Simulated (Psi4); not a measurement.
**SiCl3O (SMILES [O][Si](Cl)(Cl)Cl) at U-wB97X/def2-SVP**

Aim: the energy change on altering one bond length of SiCl3O at U-wB97X/def2-SVP, from 2 runs. 

The results are computed with Psi4 1.11.

5 further runs of the same task are left out: 3 that didn't finish, 2 set aside as unsound or not needed. Runs told in other sessions of the task aren't counted.

### 1 The system as given

The species is SiCl3O (5 atoms), meant as a doublet with charge 0. As SMILES, `[O][Si](Cl)(Cl)Cl`. The coordinates come from a PBE0-D4/def2-TZVP relaxation.

Bond lengths: O1–Si2 1.645 Å, Si2–Cl3 2.018 Å, Si2–Cl4 2.020 Å, Si2–Cl5 2.018 Å. Angles: O1–Si2–Cl3 111.8°, O1–Si2–Cl4 100.7°, O1–Si2–Cl5 111.8°, Cl3–Si2–Cl4 111.9°, Cl3–Si2–Cl5 108.6°, Cl4–Si2–Cl5 111.9°.

### 2 The energy at U-wB97X/def2-SVP

Input file cl3osi.inp:

```
memory 2200 mb

molecule {
  0 2
  O
  Si 1 R2
  Cl 2 R3 1 A3
  Cl 2 R4 1 A4 3 D4
  Cl 2 R5 1 A5 4 D5

  R2 = 1.645024
  R3 = 2.018095
  A3 = 111.83626
  R4 = 2.020346
  A4 = 100.6998
  D4 = -118.9779
  R5 = 2.018022
  A5 = 111.8008
  D5 = -118.99777
  units angstrom
  symmetry c1
  no_reorient
  no_com
}

set basis def2-SVP
set reference uks
set puream true
set e_convergence 1e-09
set d_convergence 1e-08
set scf_type pk
set dft_radial_points 99
set dft_spherical_points 590
set maxiter 100

energy("wb97x")
```

Run with:

```bash
$ psi4 -i cl3osi.inp -o cl3osi.out -n 1
```

cl3osi.out:

```text
[...]
  Running in c1 symmetry.
[...]
  Nuclear repulsion =  433.997050235037648
[...]
  Multiplicity = 2
[...]
  Nalpha       = 37
  Nbeta        = 36
[...]
    Number of basis functions: 86
[...]
   @UKS iter   1: -1744.36064655117366    1.34259e-01   9.54303e-03 DIIS/ADIIS
[...]
   @UKS iter  21: -1744.81149711251624   -2.85354e-10   7.28077e-09 DIIS
[...]
   @S^2 Observed:                7.534787968E-01
[...]
    Orbital Energies [Eh]
    ---------------------
    Alpha Occupied:
       1A   -101.506138     2A   -101.501634     3A   -101.501587
       4A    -66.256881     5A    -19.291608     6A     -9.580574
       7A     -9.576263     8A     -9.576232     9A     -7.346742
      10A     -7.342243    11A     -7.342213    12A     -7.340063
      13A     -7.339186    14A     -7.335432    15A     -7.335399
      16A     -7.334972    17A     -7.334943    18A     -5.516319
      19A     -3.876894    20A     -3.876153    21A     -3.875614
      22A     -1.150518    23A     -1.012538    24A     -0.980794
      25A     -0.976096    26A     -0.664821    27A     -0.596321
      28A     -0.567946    29A     -0.562188    30A     -0.529862
      31A     -0.494151    32A     -0.480225    33A     -0.478160
      34A     -0.477576    35A     -0.454525    36A     -0.446558
[...]
  @UKS Final Energy: -1744.81149711251624
   => Energetics <=
    Nuclear Repulsion Energy =            433.9970502350376478
    One-Electron Energy =               -3274.5758872416772647
    Two-Electron Energy =                1182.6481174327202552
    DFT Exchange-Correlation Energy =     -86.8807775385966465
    Empirical Dispersion Energy =           0.0000000000000000
    VV10 Nonlocal Energy =                  0.0000000000000000
    Total Energy =                      -1744.8114971125162356
  UHF NO Occupations:
  HONO-2 :   35  A 1.9994759
  HONO-1 :   36  A 1.9994174
[...]
 Multipole Moments:
 ------------------------------------------------------------------------------------
     Multipole            Electronic (a.u.)      Nuclear  (a.u.)        Total (a.u.)
 ------------------------------------------------------------------------------------
 L = 1.  Multiply by 2.5417464519 to convert [e a0] to [Debye]
 Dipole X            :         -0.0086141            0.0409744            0.0323602
 Dipole Y            :          0.0050304           -0.0227019           -0.0176715
 Dipole Z            :          1.2938068           -1.0072986            0.2865082
 Magnitude           :                                                    0.2888710
[...]
```

Wall time 29 s (1 thread of Intel Xeon Platinum 8259CL at 2.50GHz (Skylake/Cascade Lake), shared host); peak memory 0.85 GiB.

### 3 The distorted shape: energy and gradient at U-wB97X/def2-SVP

Input file calc.inp:

```
memory 2200 MB

molecule molecule1 {
  0 2
  O
  Si 1 R2
  Cl 2 R3 1 A3
  Cl 2 R4 1 A4 3 D4
  Cl 2 R5 1 A5 4 D5

  R2 = 1.645024
  R3 = 2.018095
  A3 = 111.83626
  R4 = 2.020346
  A4 = 100.6998
  D4 = -118.9779
  R5 = 3.6324
  A5 = 111.8008
  D5 = -118.99777
  units angstrom
  symmetry c1
  no_reorient
  no_com
}

set basis def2-SVP
set reference uks
set puream true
set e_convergence 1e-09
set d_convergence 1e-08
set scf_type pk
set dft_radial_points 99
set dft_spherical_points 590
set maxiter 100

energy_value, wavefunction = gradient("wb97x", return_wfn=True)
```

Run with:

```bash
$ psi4 -i calc.inp -o calc.out -n 1
```

calc.out, cut to the lines that bear on the results:

```text
[...]
  Running in c1 symmetry.
[...]
  Nuclear repulsion =  370.894277768364134
[...]
  Multiplicity = 2
[...]
  Nalpha       = 37
  Nbeta        = 36
[...]
    Number of basis functions: 86
[...]
   @UKS iter   1: -1744.34445464702094   -4.17290e-01   9.33736e-03 ADIIS/DIIS
[...]
   @UKS iter  47: -1744.66761373445252    1.05956e-10   9.35014e-09 DIIS
[...]
   @S^2 Observed:                7.526271310E-01
[...]
  @UKS Final Energy: -1744.66761373445252
   => Energetics <=
    Nuclear Repulsion Energy =            370.8942777683641339
    One-Electron Energy =               -3149.0047012210907269
    Two-Electron Energy =                1120.2091007248100141
    DFT Exchange-Correlation Energy =     -86.7662910065360791
    Empirical Dispersion Energy =           0.0000000000000000
    VV10 Nonlocal Energy =                  0.0000000000000000
    Total Energy =                      -1744.6676137344525159
  UHF NO Occupations:
  HONO-2 :   35  A 1.9997477
  HONO-1 :   36  A 1.9990227
[...]
 Multipole Moments:
 ------------------------------------------------------------------------------------
     Multipole            Electronic (a.u.)      Nuclear  (a.u.)        Total (a.u.)
 ------------------------------------------------------------------------------------
 L = 1.  Multiply by 2.5417464519 to convert [e a0] to [Debye]
 Dipole X            :          0.9585451           -0.3105672            0.6479779
 Dipole Y            :          0.5386500           -0.2425770            0.2960730
 Dipole Z            :          2.7097688           -1.1731496            1.5366192
 Magnitude           :                                                    1.6937335
[...]
  -Total Gradient:
     Atom            X                  Y                   Z
    ------   -----------------  -----------------  -----------------
       1       -0.032955540698    -0.007004428839    -0.078297201656
       2        0.035777597932     0.017445679115     0.123751358689
       3       -0.009738258427    -0.000894397647    -0.018381297598
       4        0.002720502415    -0.012103611042    -0.028397079480
       5        0.003992501600     0.002444824824     0.001393245141
[...]
```

Run time: 59 s. Hardware: 1 thread of Intel Xeon Platinum 8259CL at 2.50GHz (Skylake/Cascade Lake), shared host; peak memory 0.8 GiB.

### 4 What came out

Level: U-wB97X/def2-SVP.

```
                                                           quantity           value
                                          first shape: total energy  -1744.81150 Eh
                                         first shape: dipole moment          0.73 D
                    first shape: HOMO energy (highest over α and β)       -11.91 eV
                     first shape: LUMO energy (lowest over α and β)        -3.17 eV
                                                  first shape: ⟨S²⟩           0.753
                                      distorted shape: total energy  -1744.66761 Eh
                                     distorted shape: dipole moment          4.31 D
                distorted shape: HOMO energy (highest over α and β)       -10.21 eV
                 distorted shape: LUMO energy (lowest over α and β)        -4.61 eV
                                              distorted shape: ⟨S²⟩           0.753
                          distorted shape: largest force on an atom      6.685 eV/Å
energy change with the Si2–Cl5 bond stretched from 2.018 to 3.632 Å        3.915 eV
```

**Reading.** With the Si2–Cl5 bond stretched from 2.018 to 3.632 Å the energy rises by 3.92 eV (378 kJ/mol). The first shape isn't relaxed at this level, so the change isn't measured from a minimum.
